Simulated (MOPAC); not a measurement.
# PM6-D3 run of GeSiH4Cl2O (SMILES Cl[SiH2][O][GeH2][Cl])

What is the vertical ionisation energy of GeSiH4Cl2O at PM6-D3? 

Program for the calculation: MOPAC 23.2.5.

1 further run of the same task is left out (it didn't finish).

## 1. The molecule

GeSiH4Cl2O has 9 atoms, charge 0, and is taken as a singlet. As SMILES, `Cl[SiH2][O][GeH2][Cl]`. Geometry: optimised at PM6-D3. This is one conformer, not always the lowest.

Bond lengths: Cl1–Si2 2.042 Å, Si2–O3 1.699 Å, O3–Ge4 2.089 Å, Ge4–Cl5 2.135 Å, Si2–H6 1.448 Å, Si2–H7 1.448 Å, Ge4–H8 1.486 Å, Ge4–H9 1.486 Å. Some angles: Cl1–Si2–O3 109.7°, Si2–O3–Ge4 179.2°, O3–Ge4–Cl5 97.6°, Cl1–Si2–H6 108.1°, Cl1–Si2–H7 108.1°, O3–Si2–H6 109.0°, O3–Si2–H7 108.9°, O3–Ge4–H8 98.8°, O3–Ge4–H9 98.8°, Cl5–Ge4–H8 110.8°.

## 2. Vibrational wavenumbers at PM6-D3

The input, cl2geh4osi.mop:

```
FORCE THERMO PM6-D3 THREADS=1 AUX(PRECISION=6)
job Cl2GeH4OSi

Cl    -2.281920 +1    -2.217667 +1    -0.191230 +1
Si    -0.482293 +1    -1.552908 +1    -0.890143 +1
O      0.076085 +1    -0.279314 +1     0.085715 +1
Ge     0.740634 +1     1.283487 +1     1.301550 +1
Cl     2.608633 +1     1.624422 +1     0.325208 +1
H      0.461693 +1    -2.649282 +1    -0.820285 +1
H     -0.676207 +1    -1.061708 +1    -2.238894 +1
H      0.936478 +1     0.523039 +1     2.563542 +1
H     -0.254799 +1     2.315428 +1     0.909742 +1
```

Started as:

```console
mopac cl2geh4osi.mop
```

cl2geh4osi.out:

```text
MOPAC v23.2.5
PM6-D3 CALCULATION RESULTS
[...]
           Empirical Formula: H4 O Cl2 Si Ge  =     9 atoms
      MOLECULAR POINT GROUP   :   Cs
[...]
 DIPOLE           X         Y         Z       TOTAL
 POINT-CHG.     0.554     4.996    -0.121     5.028
 HYBRID         0.015     0.388     0.025     0.389
 SUM            0.569     5.384    -0.096     5.414
          GRADIENT NORM =   0.01967
[...]
         ENERGY IS NOT MEANINGFULL. ZERO POINT ENERGY PRINTED
[...]
 FREQUENCY           -18.35         Cl1 -- Si2         +28.2% (-99.9%)      0.1%
[...]
 FREQUENCY            68.41         Cl1 -- Si2         +19.1% (217.8%)      0.2%
[...]
 FREQUENCY          2166.19         Si2 -- H 7         +50.0% ( 71.4%)     99.0%
[...]
 FREQUENCY          2170.11         Si2 -- H 6         +50.1% ( 70.5%)     97.2%
[...]
 FREQUENCY          2360.96         Ge4 -- H 9         +50.0% ( 71.7%)     99.9%
[...]
 FREQUENCY          2405.89         Ge4 -- H 8         +50.0% ( 69.7%)     99.7%
[...]
   TEMP. (K)   PARTITION FUNCTION   H.O.F.    ENTHALPY  HEAT CAPACITY ENTROPY
                                   KCAL/MOL   CAL/MOLE    CAL/K/MOL  CAL/K/MOL
 298.00  VIB.     0.6227D+03                  3485.6421    21.7329    24.4825
         ROT.     0.8555D+06                   888.2803     2.9808    30.1250
         INT.     0.5327D+09                  4373.9224    24.7137    54.6075
         TRA.     0.2564D+28                  1480.4672     4.9680    41.6542
         TOT.                      -27.601    5854.3896    29.6817    96.2617
 200.00  VIB.     0.8632D+02                  1633.1200    15.6836    17.0247
         ROT.     0.4704D+06                   596.1613     2.9808    28.9363
[...]
           FORCE CONSTANT IN CARTESIAN COORDINATES (Millidynes/A)
    ATOM   CHEMICAL       X               Y               Z
   NUMBER   SYMBOL  FORCE CONSTANT  FORCE CONSTANT  FORCE CONSTANT
      1      Cl        2.328358        0.140899        0.158502
      2      Si        4.120828        5.157001        4.579002
      3       O        1.283660        2.848694        0.991697
      4      Ge        2.782939        1.536621        5.615911
      5      Cl        2.257254        0.193557        0.135388
      6       H        0.558029        0.819266        1.969443
      7       H        0.617802        0.862519        1.866418
      8       H        0.573955        0.466130        2.737096
      9       H        0.492658        0.429546        2.854978
[...]
 * JOB ENDED NORMALLY *
[...]
```

It took 0.2 s on 1 thread of Intel Xeon 6975P-C (Granite Rapids), shared host.

## 3. The doublet cation: the energy at PM6-D3

The input, run.mop:

```
UHF DOUBLET 1SCF DISP CHARGE=1 PM6-D3 THREADS=1 AUX(PRECISION=6)


Cl    -2.281920 1    -2.217667 1    -0.191230 1
Si    -0.482293 1    -1.552908 1    -0.890143 1
O      0.076085 1    -0.279314 1     0.085715 1
Ge     0.740634 1     1.283487 1     1.301550 1
Cl     2.608633 1     1.624422 1     0.325208 1
H      0.461693 1    -2.649282 1    -0.820285 1
H     -0.676207 1    -1.061708 1    -2.238894 1
H      0.936478 1     0.523039 1     2.563542 1
H     -0.254799 1     2.315428 1     0.909742 1
```

Started as:

```console
mopac run.mop
```

run.out:

```text
MOPAC v23.2.5
PM6-D3 CALCULATION RESULTS
[...]
           Empirical Formula: H4 O Cl2 Si Ge  =     9 atoms
      MOLECULAR POINT GROUP   :   Cs
[...]
     SCF FIELD WAS ACHIEVED
[...]
                              SUM =        200.45501 KCAL/MOL = FINAL HEAT OF FORMATION
          TOTAL ENERGY            =       -996.95421 EV
          ELECTRONIC ENERGY       =      -2768.17102 EV
          CORE-CORE REPULSION     =       1771.21682 EV
          COSMO AREA              =        170.04 SQUARE ANGSTROMS
          COSMO VOLUME            =        167.62 CUBIC ANGSTROMS
          IONIZATION POTENTIAL    =         14.420710 EV
          ALPHA SOMO LUMO (EV)    =        -14.434 -4.973
          BETA  SOMO LUMO (EV)    =        -14.421 -9.582
          NO. OF ALPHA ELECTRONS  =         16
          NO. OF BETA  ELECTRONS  =         15
          MOLECULAR WEIGHT        =        191.6125         POINT GROUP:  Cs
[...]
                             CARTESIAN COORDINATES
   1   Cl       -2.281920000    -2.217667000    -0.191230000
   2   Si       -0.482293000    -1.552908000    -0.890143000
   3    O        0.076085000    -0.279314000     0.085715000
   4   Ge        0.740634000     1.283487000     1.301550000
   5   Cl        2.608633000     1.624422000     0.325208000
   6    H        0.461693000    -2.649282000    -0.820285000
   7    H       -0.676207000    -1.061708000    -2.238894000
   8    H        0.936478000     0.523039000     2.563542000
   9    H       -0.254799000     2.315428000     0.909742000
           Empirical Formula: H4 O Cl2 Si Ge  =     9 atoms
      MOLECULAR POINT GROUP   :   Cs
[...]
              NET ATOMIC CHARGES AND DIPOLE CONTRIBUTIONS
  ATOM NO.   TYPE          CHARGE      No. of ELECS.   s-Pop       p-Pop       d-Pop
    1         Cl          -0.010110        7.0101     1.99388     5.01373     0.00249
    2         Si           0.741491        3.2585     1.09506     1.33182     0.83163
    3          O          -0.709197        6.7092     1.73294     4.97625
    4         Ge           0.826489        3.1735     1.21926     1.95425
    5         Cl          -0.249229        7.2492     1.99728     5.24852     0.00344
    6          H           0.144017        0.8560     0.85598
    7          H           0.143839        0.8562     0.85616
    8          H           0.056381        0.9436     0.94362
    9          H           0.056319        0.9437     0.94368
 DIPOLE           X         Y         Z       TOTAL
 POINT-CHG.    -3.353    -3.700    -1.755     5.292
 HYBRID         0.377    -0.032    -0.293     0.478
 SUM           -2.976    -3.732    -2.048     5.194
[...]
                    (S**2)  =    0.772172
[...]
 * JOB ENDED NORMALLY *
[...]
```

It took 0.04 s on 1 thread of Intel Xeon 6975P-C (Granite Rapids), shared host.

## 4. Summary of results

Level: PM6-D3.

| quantity | value |
| --- | --- |
| run 2, PM6-D3: heat of formation | -27.6 kcal/mol |
| run 2, PM6-D3: lowest harmonic wavenumber | 18i cm⁻¹ (imaginary) |
| run 2, PM6-D3: highest harmonic wavenumber | 2406 cm⁻¹ |
| doublet cation: total energy | -36.63739 Eh |
| doublet cation: HOMO energy (over α and β) | -14.42 eV |
| doublet cation: LUMO energy (over α and β) | -9.58 eV |
| doublet cation: dispersion energy | -9.80 kJ/mol |
| doublet cation: heat of formation | 200.5 kcal/mol |
| doublet cation: ⟨S²⟩ | 0.772 |
| vertical ionisation energy (to the doublet cation) | 9.889 eV |

**Reading.** Removing an electron at fixed nuclei costs 9.89 eV (954 kJ/mol). 1 mode is imaginary (lowest 18i cm⁻¹); so small a value may be numerical noise or a very soft motion.
